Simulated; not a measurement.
# CmSe2 (UAs2 type): how the settings move a calculation

Question: which choices in the input matter for CmSe2 (UAs2 type)?

Program: an electronic-structure code. Level of theory: reference: DFT PBE+U, scalar-relativistic, plane waves, PAW. These are calculated values, not measurements.

3 further runs of the same task are left out: 1 that didn't finish, 2 set aside as unsound or not needed.

### Step 1. The starting structure

The structure is tetragonal, space group P4/nmm (No. 129). Conventional cell: a = 4.302 Å, b = 4.302 Å, c = 7.585 Å, α = 90.00°, β = 90.00°, γ = 90.00°. Cm (site symmetry 4mm) is surrounded by 9 Se at 2.66 to 3.37 Å. Around Se (site symmetry 4mm) lie 5 Cm at 3.23 to 3.37 Å. Se (site symmetry -4m2) is surrounded by 4 Cm at 2.66 Å.

Coordinates:

```
CELL_PARAMETERS angstrom
4.30241 0.00000 0.00000
0.00000 4.30241 0.00000
0.00000 0.00000 7.58523
ATOMIC_POSITIONS crystal
Cm 0.50000 0.00000 0.20580
Cm 0.00000 0.50000 0.79420
Se 0.50000 0.00000 0.64970
Se 0.00000 0.50000 0.35030
Se 0.00000 0.00000 0.00000
Se 0.50000 0.50000 0.00000
```

### Step 2. Baseline

File input.yaml:

```yaml
crystal:
  lattice:
    - [4.3024139617, 0.0, 0.0]
    - [0.0, 4.3024139617, 0.0]
    - [0.0, 0.0, 7.5852290917]
  atoms:
    - { symbol: Cm, position: [0.5, 0.0, 0.2058], spin: 7.27 }
    - { symbol: Cm, position: [0.0, 0.5, 0.7942], spin: -7.27 }
    - { symbol: Se, position: [0.5, 0.0, 0.6497] }
    - { symbol: Se, position: [0.0, 0.5, 0.3503] }
    - { symbol: Se, position: [0.0, 0.0, 0.0] }
    - { symbol: Se, position: [0.5, 0.5, 0.0] }
basis:
  ecutwfc: 420
  ecutrho_ratio: 4
kpoints:
  mp_grid: { grid: [6, 6, 4] }
hamiltonian:
  xc: pbe
  hubbard: { sites: [{ species: Cm, l: f, u_eff: 4.0 }] }
scf:
  occupations: { method: gaussian, width: 0.05 }
  lower_state_search: "off"
output:
  forces: true
  stress: true
  eigenvalues: true
  populations: true
magnetization:
  spin_polarized: true
relax:
  f_tol: 0.015
  max_steps: 40
  cell: { stress_tol: 0.15, fix: [volume] }
checkpoint:
  read: start.run
  write: ck
  compress: false
  write_wavefunctions: false
  write_every: 100000
```

Started as:

```console
$ dft run input.yaml --threads 8 --pin off --max-ram 12288MiB --backend cpu --events-out ev --progress --plain --runs-dir out
```

The main lines of its log:

```text
[...]
Basis set: ecut = 420 eV, 2729 PW (Γ), exchange–correlation on 60×60×108 points (8 copies of the dense FFT grid, shifted against one another)
[...]
Magnetic group: BNS 129.413 (UNI 1073), of the structure as read, at distance tolerance 5.2e-5 Å
k-points: 30 of 144 (time reversal used)
[...]
SCF iter   1: F=—  HF=-54269.248015 eV  |F-HF|=—  |Δ(HF+E_count)|=         —  Δρ=9.55e-7 (↑9.55e-7 ↓9.54e-7)  dr2=5.39e-9  dr2_m=1.62e-10  M=-0.000 μB ∫|m|=14.244 μB  β_m=0.30  ethr=9.29e-8  ⟨swp⟩=3.8  Hψ=25395  notcnv=0
[...]
preconditioner: auto → Kerker (q_TF=auto, 2.578 Å⁻¹)  [metal: Δε(μ)=0.027 eV  Ē_g=12.453 eV  σ=0.050 eV  W_gap=0.28  n_scr=38 (ndim 8)  ℏωp=23.5 eV  f_vac=0.018  D(μ)=3.21/eV (n_scr^D=16)]
[...]
SCF iter   2: F=-54269.248015 eV  HF=-54269.248015 eV  |F-HF|=6.26e-10  |Δ(HF+E_count)|=   9.84e-8  Δρ=7.44e-7 (↑7.44e-7 ↓7.42e-7)  dr2=4.20e-9  dr2_m=4.96e-11  M=0.000 μB ∫|m|=14.244 μB  ethr=5.39e-12  ⟨swp⟩=7.0  Hψ=16795  notcnv=0
[...]
relax step   1: F+E_penalty+E_count = -54269.24801524 eV  Δ(F+E_penalty+E_count) = +0.000e0 eV  max|allowed force component| = 5.417e0 eV/Å  Δτ_max = 0.0000 Å  P = +14.803 GPa  Ω = 140.408 Å³  fix = [volume]  reactions: volume +14.803 GPa  (2 SCF iters, dr2 th
[...]
relax step   2: F+E_penalty+E_count = -54271.10127173 eV  Δ(F+E_penalty+E_count) = -1.853e0 eV  max|allowed force component| = 3.682e0 eV/Å  Δτ_max = 0.1949 Å  P = +8.505 GPa  Ω = 140.408 Å³  energy of the carried Pulay correction = -2.604e-17 eV  fix = [volum
Basis set: ecut = 420 eV, 2737 PW (Γ), exchange–correlation on 60×60×108 points (8 copies of the dense FFT grid, shifted against one another)
[...]
relax step   3: F+E_penalty+E_count = -54272.43750541 eV  Δ(F+E_penalty+E_count) = -1.336e0 eV  max|allowed force component| = 1.697e0 eV/Å  Δτ_max = 0.1949 Å  P = +4.572 GPa  Ω = 140.408 Å³  energy of the carried Pulay correction = -3.472e-17 eV  fix = [volum
Basis set: ecut = 420 eV, 2731 PW (Γ), exchange–correlation on 60×60×108 points (8 copies of the dense FFT grid, shifted against one another)
[...]
relax step   4: F+E_penalty+E_count = -54273.01353357 eV  Δ(F+E_penalty+E_count) = -5.760e-1 eV  max|allowed force component| = 3.619e-1 eV/Å  Δτ_max = 0.1644 Å  P = +3.557 GPa  Ω = 140.408 Å³  fix = [volume]  reactions: volume +3.557 GPa  (8 SCF iters, dr2 th
[...]
relax step   5: F+E_penalty+E_count = -54273.06532572 eV  Δ(F+E_penalty+E_count) = -5.179e-2 eV  max|allowed force component| = 3.209e-1 eV/Å  Δτ_max = 0.0469 Å  P = +3.435 GPa  Ω = 140.408 Å³  energy of the carried Pulay correction = -4.340e-17 eV  fix = [vol
[...]
relax step   6: F+E_penalty+E_count = -54273.08054671 eV  Δ(F+E_penalty+E_count) = -1.522e-2 eV  max|allowed force component| = 2.993e-2 eV/Å  Δτ_max = 0.0444 Å  P = +3.337 GPa  Ω = 140.408 Å³  energy of the carried Pulay correction = -2.604e-17 eV  fix = [vol
[...]
relax step   8: F+E_penalty+E_count = -54273.08413490 eV  Δ(F+E_penalty+E_count) = -3.370e-3 eV  max|allowed force component| = 1.435e-3 eV/Å  Δτ_max = 0.0000 Å  P = +3.409 GPa  Ω = 140.408 Å³  fix = [volume]  reactions: volume +3.409 GPa  stress off target by
[...]
SCF converged after 6 iterations
Magnetization: -0.0000 μB (50.0000 up, 50.0000 down)
[...]
Free energy (F): -54273.084135 eV
[...]
E sigma→0 (E₀):  -54273.083677 eV
[...]
Fermi energy:    13.291163 eV
[...]
  P = ⅓ Tr σ = 3.4087 GPa (34.087 kbar)
[...]
--- Relaxed structure (7 steps of the walk, 7 accepted, 1 SCFs on fresh bases) ---
[...]
```

It took 71 s on 8 threads of Arm Neoverse V2, shared host; peak memory 1 GiB.

### Step 3. Variant: ecutrho_ratio 6, xc_grid 2, mp_grid.shift [0.5, 0.5, 0.5], lower_state_search left out

File input.yaml:

```yaml
crystal:
  lattice:
    - [4.096193518927, 0.0, -3.066928249795e-32]
    - [0.0, 4.096193518927, 0.0]
    - [-5.407046739247e-32, 0.0, 8.368202061342]
  atoms:
    - { symbol: Cm, position: [0.5, 0.0, 0.2742136396907], spin: 6.0 }
    - { symbol: Cm, position: [2.396735879524e-34, 0.5, 0.7257863592589], spin: -6.0 }
    - { symbol: Se, position: [0.5, 0.0, 0.6317568024477] }
    - { symbol: Se, position: [1.66092863869e-33, 0.5, 0.3682431984574] }
    - { symbol: Se, position: [2.399533625687e-33, 0.0, 7.263456336519e-11] }
    - { symbol: Se, position: [0.5, 0.5, 7.263456336519e-11] }
basis:
  ecutwfc: 420
  ecutrho_ratio: 6
  xc_grid: 2
kpoints:
  mp_grid: { grid: [6, 6, 4], shift: [0.5, 0.5, 0.5] }
hamiltonian:
  xc: pbe
  hubbard: { sites: [{ species: Cm, l: f, u_eff: 4.0 }] }
scf:
  occupations: { method: gaussian, width: 0.05 }
output:
  forces: true
  stress: true
magnetization:
  spin_polarized: true
```

Started as:

```console
$ dft run input.yaml --threads 8 --pin off --max-ram 12288MiB --backend cpu --events-out ev --progress --plain --runs-dir out
```

The program printed (excerpt; [...] marks lines left out):

```text
Warning: where an SCF of this run starts from atoms to list the orders of its open shells, Cm (site 0, from 0) starts with 6.90 μB on its 5f shell, in the place of the 6.00 μB that the deck gives it: an open f shell starts with all that it can hold by Hund's first rule. To start from [...]
Warning: RAYON_NUM_THREADS=8 ignored (pool sized by the plan → 8); use --threads N
Cm: projections on atomic orbitals take those of the free atom [Xe 4f14 5d10] 5f7 6s2 6p6 6d1 7s2, of charge +0.00 (hamiltonian.pseudopotentials.projection_atoms); the dataset's partial waves leave at most 1.5e-4 of an orbital's norm unspanned inside its sphere
Se: projections on atomic orbitals take those of the free atom [Ar] 3d10 4s2 4p4, of charge +0.00 (hamiltonian.pseudopotentials.projection_atoms); the dataset's partial waves leave at most 2.3e-6 of an orbital's norm unspanned inside its sphere
[...]
Pseudopotentials: kind: paw
Pseudopotential: Cm, paw, valence charge 18, recommended cutoff 420 eV (normal), Cm.paw
Pseudopotential: Se, paw, valence charge 16, recommended cutoff 420 eV (normal), Se.paw
Functional definition: PBE
[...]
Crystal: 6 atoms, lattice volume = 140.408 Å³
Basis set: ecut = 420 eV, 2731 PW (Γ), exchange–correlation on 72×72×144 points (8 copies of the dense FFT grid, shifted against one another)
Bands: 68, of which v1, the nominal top of the filled ones, is band 50 counted from 1 (49 counted from 0)
Symmetry: 8 space group operations
Space group: P4mm (ITA 99), of the structure as read, at distance tolerance 5.2e-5 Å
[...]
spin=Collinear: Kerker preconditioning applied to the charge; magnetization (m = ρ↑ − ρ↓) channel mixes plain (no charge-response kernel on spin).
[...]
SCF iter  13: F=-54273.086698 eV  HF=-54273.086698 eV  |F-HF|=5.62e-8  |Δ(HF+E_count)|=   6.48e-9  Δρ=3.17e-6 (↑3.16e-6 ↓3.17e-6)  dr2=8.18e-8  dr2_m=2.26e-9  M=-0.000 μB ∫|m|=14.315 μB  ethr=1.00e-10  ⟨swp⟩=2.0  Hψ=5166  notcnv=0
[...]
SCF converged after 13 iterations
Magnetization: -0.0000 μB (50.0000 up, 50.0000 down)
Absolute magnetization: 14.3139 μB (∫|ρ↑−ρ↓|, with the PAW one-centre terms)
Spin contamination: 7.0358 ħ² per cell (⟨S²⟩ above its minimum at these occupations)
Per-site moments (μB) at R_I (Å): [(6.83016470774988, 1.2341972905357699), (-6.830164693207345, 1.2341972837856119), (0.026958474246221487, 1.2341972905357699), (-0.026958462696818772, 1.2341972837856119), (2.1995699369981315e-10, 1.1947840633928382), (2.1995645058141594e-10, 1.1947840633928382)]
Free energy (F): -54273.086698 eV
[...]
E sigma→0 (E₀):  -54273.086698 eV
Entropy (-TS):   -0.000000 eV (-0.000 meV/atom)
Fermi energy:    13.281049 eV
[...]
--- Forces (eV/Å), atoms counted from 1 ---
  atom   1  Cm     0.00000000    -0.00000000    -0.03448138
  atom   2  Cm    -0.00000000     0.00000000     0.03448176
  atom   3  Se    -0.00000000     0.00000000    -0.00186387
  atom   4  Se     0.00000000    -0.00000000     0.00186379
  atom   5  Se    -0.00000000    -0.00000000    -0.00000000
  atom   6  Se     0.00000000     0.00000000    -0.00000000
[...]
--- Stress (GPa, compression-positive) ---
        3.434283      -0.000000      -0.000000
       -0.000000       3.434283       0.000000
       -0.000000       0.000000       3.429358
  P = ⅓ Tr σ = 3.4326 GPa (34.326 kbar)
Occupation matrices written to <dir>
```

Caution: an open 5f shell can settle in several states, and this one may not be the lowest; without spin-orbit coupling the 5f moments are spin alone, and levels and order of states can change in kind.

Run time: 5.6 s. Hardware: 8 threads of Arm Neoverse V2, shared host; peak memory 0.87 GiB.

Changing the numerical grids, k-point mesh and search for lower states moves the energy by -0.4 meV/atom, and the largest force goes from 0.00 to 0.03 eV/Å.

### Step 4. Changing settings: mp_grid.grid [8, 8, 5], hubbard.sites [{species: Cm, l: f, u_eff: 3.0}], hubbard.double_counting fll, occupations.method tetrahedron, width left out, lower_state_search left out

File input.yaml:

```yaml
crystal:
  lattice:
    - [4.096193518927, 0.0, -3.066928249795e-32]
    - [0.0, 4.096193518927, 0.0]
    - [-5.407046739247e-32, 0.0, 8.368202061342]
  atoms:
    - { symbol: Cm, position: [0.5, 0.0, 0.2742136396907], spin: 6.0 }
    - { symbol: Cm, position: [2.396735879524e-34, 0.5, 0.7257863592589], spin: -6.0 }
    - { symbol: Se, position: [0.5, 0.0, 0.6317568024477] }
    - { symbol: Se, position: [1.66092863869e-33, 0.5, 0.3682431984574] }
    - { symbol: Se, position: [2.399533625687e-33, 0.0, 7.263456336519e-11] }
    - { symbol: Se, position: [0.5, 0.5, 7.263456336519e-11] }
basis:
  ecutwfc: 420
  ecutrho_ratio: 4
kpoints:
  mp_grid: { grid: [8, 8, 5] }
hamiltonian:
  xc: pbe
  hubbard: { sites: [{ species: Cm, l: f, u_eff: 3.0 }], double_counting: fll }
scf:
  occupations: { method: tetrahedron }
output:
  forces: true
  stress: true
magnetization:
  spin_polarized: true
```

Started as:

```console
$ dft run input.yaml --threads 8 --pin off --max-ram 12288MiB --backend cpu --events-out ev --progress --plain --runs-dir out
```

The program printed (excerpt; [...] marks lines left out):

```text
Warning: output.forces, output.stress, relax.cell or npt_langevin: where a Kohn–Sham band that disperses or a degenerate level is filled in part under the method tetrahedron, the forces or the stress that this run publishes need not agree with its energy (scf.occupations.method in the [...]
Warning: RAYON_NUM_THREADS=8 ignored (pool sized by the plan → 8); use --threads N
Cm: projections on atomic orbitals take those of the free atom [Xe 4f14 5d10] 5f7 6s2 6p6 6d1 7s2, of charge +0.00 (hamiltonian.pseudopotentials.projection_atoms); the dataset's partial waves leave at most 1.5e-4 of an orbital's norm unspanned inside its sphere
Se: projections on atomic orbitals take those of the free atom [Ar] 3d10 4s2 4p4, of charge +0.00 (hamiltonian.pseudopotentials.projection_atoms); the dataset's partial waves leave at most 2.3e-6 of an orbital's norm unspanned inside its sphere
[...]
[... 2 set-up lines as earlier in the session ...]
[...]
Spin contamination: 7.0192 ħ² per cell (⟨S²⟩ above its minimum at these occupations)
Per-site moments (μB) at R_I (Å): [(6.805203884632855, 1.2341972905357699), (-6.8052038840306714, 1.2341972837856119), (0.02167902653309602, 1.2341972905357699), (-0.021679028243854693, 1.2341972837856119), (-1.3362970504150552e-9, 1.1947840633928382), (-1.3362967415172006e-9, 1.1947840633928382)]
Free energy (F): -54273.204905 eV
[...]
E sigma→0 (E₀):  -54273.204905 eV
Entropy (-TS):   -0.000357 eV (-0.060 meV/atom)
Fermi energy:    13.280465 eV
[...]
--- Forces (eV/Å), atoms counted from 1 ---
  atom   1  Cm    -0.00000000     0.00000000     0.03040283
  atom   2  Cm     0.00000000     0.00000000    -0.03040286
  atom   3  Se    -0.00000000     0.00000000    -0.00104516
  atom   4  Se     0.00000000    -0.00000000     0.00104512
  atom   5  Se    -0.00000000    -0.00000000    -0.00000002
  atom   6  Se     0.00000000     0.00000000    -0.00000002
[...]
--- Stress (GPa, compression-positive) ---
        2.847686      -0.000000      -0.000000
       -0.000000       2.847686       0.000000
       -0.000000       0.000000       3.355036
  P = ⅓ Tr σ = 3.0168 GPa (30.168 kbar)
--- Band table (eV; the first three rows and the last of 90) ---
[...]
Occupation matrices written to <dir>
```

Caution: an open 5f shell can settle in several states, and this one may not be the lowest; without spin-orbit coupling the 5f moments are spin alone, and levels and order of states can change in kind.

Run time: 21 s. Hardware: 8 threads of Arm Neoverse V2, shared host; peak memory 1.2 GiB.

Changing the k-point mesh, Hubbard U, smearing and search for lower states moves the energy by -20.2 meV/atom (σ→0 values), and the pressure goes from 3.4 to 3.0 GPa and the largest force goes from 0.00 to 0.03 eV/Å. The U term adds an energy of its own, so the shift says nothing about which run is better.

### Step 5. Variant: hubbard.sites [{species: Cm, l: f, u_eff: 2.0}], hubbard.double_counting fll, lower_state_search left out

File input.yaml:

```yaml
crystal:
  lattice:
    - [4.096193518927, 0.0, -3.066928249795e-32]
    - [0.0, 4.096193518927, 0.0]
    - [-5.407046739247e-32, 0.0, 8.368202061342]
  atoms:
    - { symbol: Cm, position: [0.5, 0.0, 0.2742136396907], spin: 6.0 }
    - { symbol: Cm, position: [2.396735879524e-34, 0.5, 0.7257863592589], spin: -6.0 }
    - { symbol: Se, position: [0.5, 0.0, 0.6317568024477] }
    - { symbol: Se, position: [1.66092863869e-33, 0.5, 0.3682431984574] }
    - { symbol: Se, position: [2.399533625687e-33, 0.0, 7.263456336519e-11] }
    - { symbol: Se, position: [0.5, 0.5, 7.263456336519e-11] }
basis:
  ecutwfc: 420
  ecutrho_ratio: 4
kpoints:
  mp_grid: { grid: [6, 6, 4] }
hamiltonian:
  xc: pbe
  hubbard: { sites: [{ species: Cm, l: f, u_eff: 2.0 }], double_counting: fll }
scf:
  occupations: { method: gaussian, width: 0.05 }
output:
  forces: true
  stress: true
magnetization:
  spin_polarized: true
```

Started as:

```console
$ dft run input.yaml --threads 8 --pin off --max-ram 12288MiB --backend cpu --events-out ev --progress --plain --runs-dir out
```

The program printed (excerpt; [...] marks lines left out):

```text
Warning: where an SCF of this run starts from atoms to list the orders of its open shells, Cm (site 0, from 0) starts with 6.90 μB on its 5f shell, in the place of the 6.00 μB that the deck gives it: an open f shell starts with all that it can hold by Hund's first rule. To start from [...]
Warning: RAYON_NUM_THREADS=8 ignored (pool sized by the plan → 8); use --threads N
Cm: projections on atomic orbitals take those of the free atom [Xe 4f14 5d10] 5f7 6s2 6p6 6d1 7s2, of charge +0.00 (hamiltonian.pseudopotentials.projection_atoms); the dataset's partial waves leave at most 1.5e-4 of an orbital's norm unspanned inside its sphere
Se: projections on atomic orbitals take those of the free atom [Ar] 3d10 4s2 4p4, of charge +0.00 (hamiltonian.pseudopotentials.projection_atoms); the dataset's partial waves leave at most 2.3e-6 of an orbital's norm unspanned inside its sphere
[...]
[... 2 set-up lines as earlier in the session ...]
[...]
Absolute magnetization: 14.1589 μB (∫|ρ↑−ρ↓|, with the PAW one-centre terms)
Spin contamination: 7.0255 ħ² per cell (⟨S²⟩ above its minimum at these occupations)
Per-site moments (μB) at R_I (Å): [(6.769674167710856, 1.2341972905357699), (-6.769674163313278, 1.2341972837856119), (0.017228978916051987, 1.2341972905357699), (-0.01722897712885155, 1.2341972837856119), (1.6446593636096744e-9, 1.1947840633928382), (1.6446589307647342e-9, 1.1947840633928382)]
Free energy (F): -54273.370961 eV
[...]
E sigma→0 (E₀):  -54273.370770 eV
Entropy (-TS):   -0.000383 eV (-0.064 meV/atom)
Fermi energy:    13.259731 eV
[...]
--- Forces (eV/Å), atoms counted from 1 ---
  atom   1  Cm     0.00000000    -0.00000000    -0.00087953
  atom   2  Cm    -0.00000000     0.00000000     0.00087938
  atom   3  Se    -0.00000000     0.00000000     0.01594635
  atom   4  Se     0.00000000    -0.00000000    -0.01594641
  atom   5  Se    -0.00000000    -0.00000000    -0.00000003
  atom   6  Se     0.00000000     0.00000000    -0.00000003
[...]
--- Stress (GPa, compression-positive) ---
        2.786903      -0.000000      -0.000000
       -0.000000       2.786903       0.000000
       -0.000000       0.000000       2.815385
  P = ⅓ Tr σ = 2.7964 GPa (27.964 kbar)
Occupation matrices written to <dir>
```

Caution: an open 5f shell can settle in several states, and this one may not be the lowest; without spin-orbit coupling the 5f moments are spin alone, and levels and order of states can change in kind.

Run time: 11 s. Hardware: 8 threads of Arm Neoverse V2, shared host; peak memory 1 GiB.

Changing the Hubbard U and search for lower states moves the energy by -47.8 meV/atom, and the pressure goes from 3.4 to 2.8 GPa and the absolute moment goes from 14.31 to 14.16 μB. The U term adds an energy of its own, so the shift says nothing about which run is better.

### Step 6. Comparison

| run | ending | energy change | pressure (GPa) | gap (eV) | abs. moment (μB) | force (eV/Å) | cycles | time |
| --- | --- | --- | --- | --- | --- | --- | --- | --- |
| reference | converged | 0 | 3.4 | 0.00 | 14.31 | 0.00 | - | 71 s |
| 1: ecutrho_ratio 6, xc_grid 2, mp_grid.shift [0.5, 0.5, 0.5], lower_state_search left out | converged | -0.4 meV/atom | 3.4 | 0.00 | 14.31 | 0.03 | 13 | 5.6 s |
| 2: mp_grid.grid [8, 8, 5], hubbard.sites [{species: Cm, l: f, u_eff: 3.0}], hubbard.double_counting fll, occupations.method tetrahedron, width left out, lower_state_search left out | converged | -20.2 meV/atom (σ→0) (U changed: no physical gain or loss) | 3.0 | 0.00 | 14.26 | 0.03 | 15 | 21 s |
| 3: hubbard.sites [{species: Cm, l: f, u_eff: 2.0}], hubbard.double_counting fll, lower_state_search left out | converged | -47.8 meV/atom (U changed: no physical gain or loss) | 2.8 | 0.00 | 14.16 | 0.02 | 12 | 11 s |

Times don't compare one to one where runs were asked for different outputs or read a saved state (see the inputs); cycles may leave out searches for a lower state.

**Reading.** «ecutrho_ratio 6, xc_grid 2, mp_grid.shift [0.5, 0.5, 0.5], lower_state_search left out» moves the energy by -0.4 meV/atom. A changed U is a change of model: its shifts are not errors of convergence. Of the variants the dearest is «mp_grid.grid [8, 8, 5], hubbard.sites [{species: Cm, l: f, u_eff: 3.0}], hubbard.double_counting fll, occupations.method tetrahedron, width left out, lower_state_search left out» (21 s), the cheapest «ecutrho_ratio 6, xc_grid 2, mp_grid.shift [0.5, 0.5, 0.5], lower_state_search left out» (5.6 s), on a shared host.
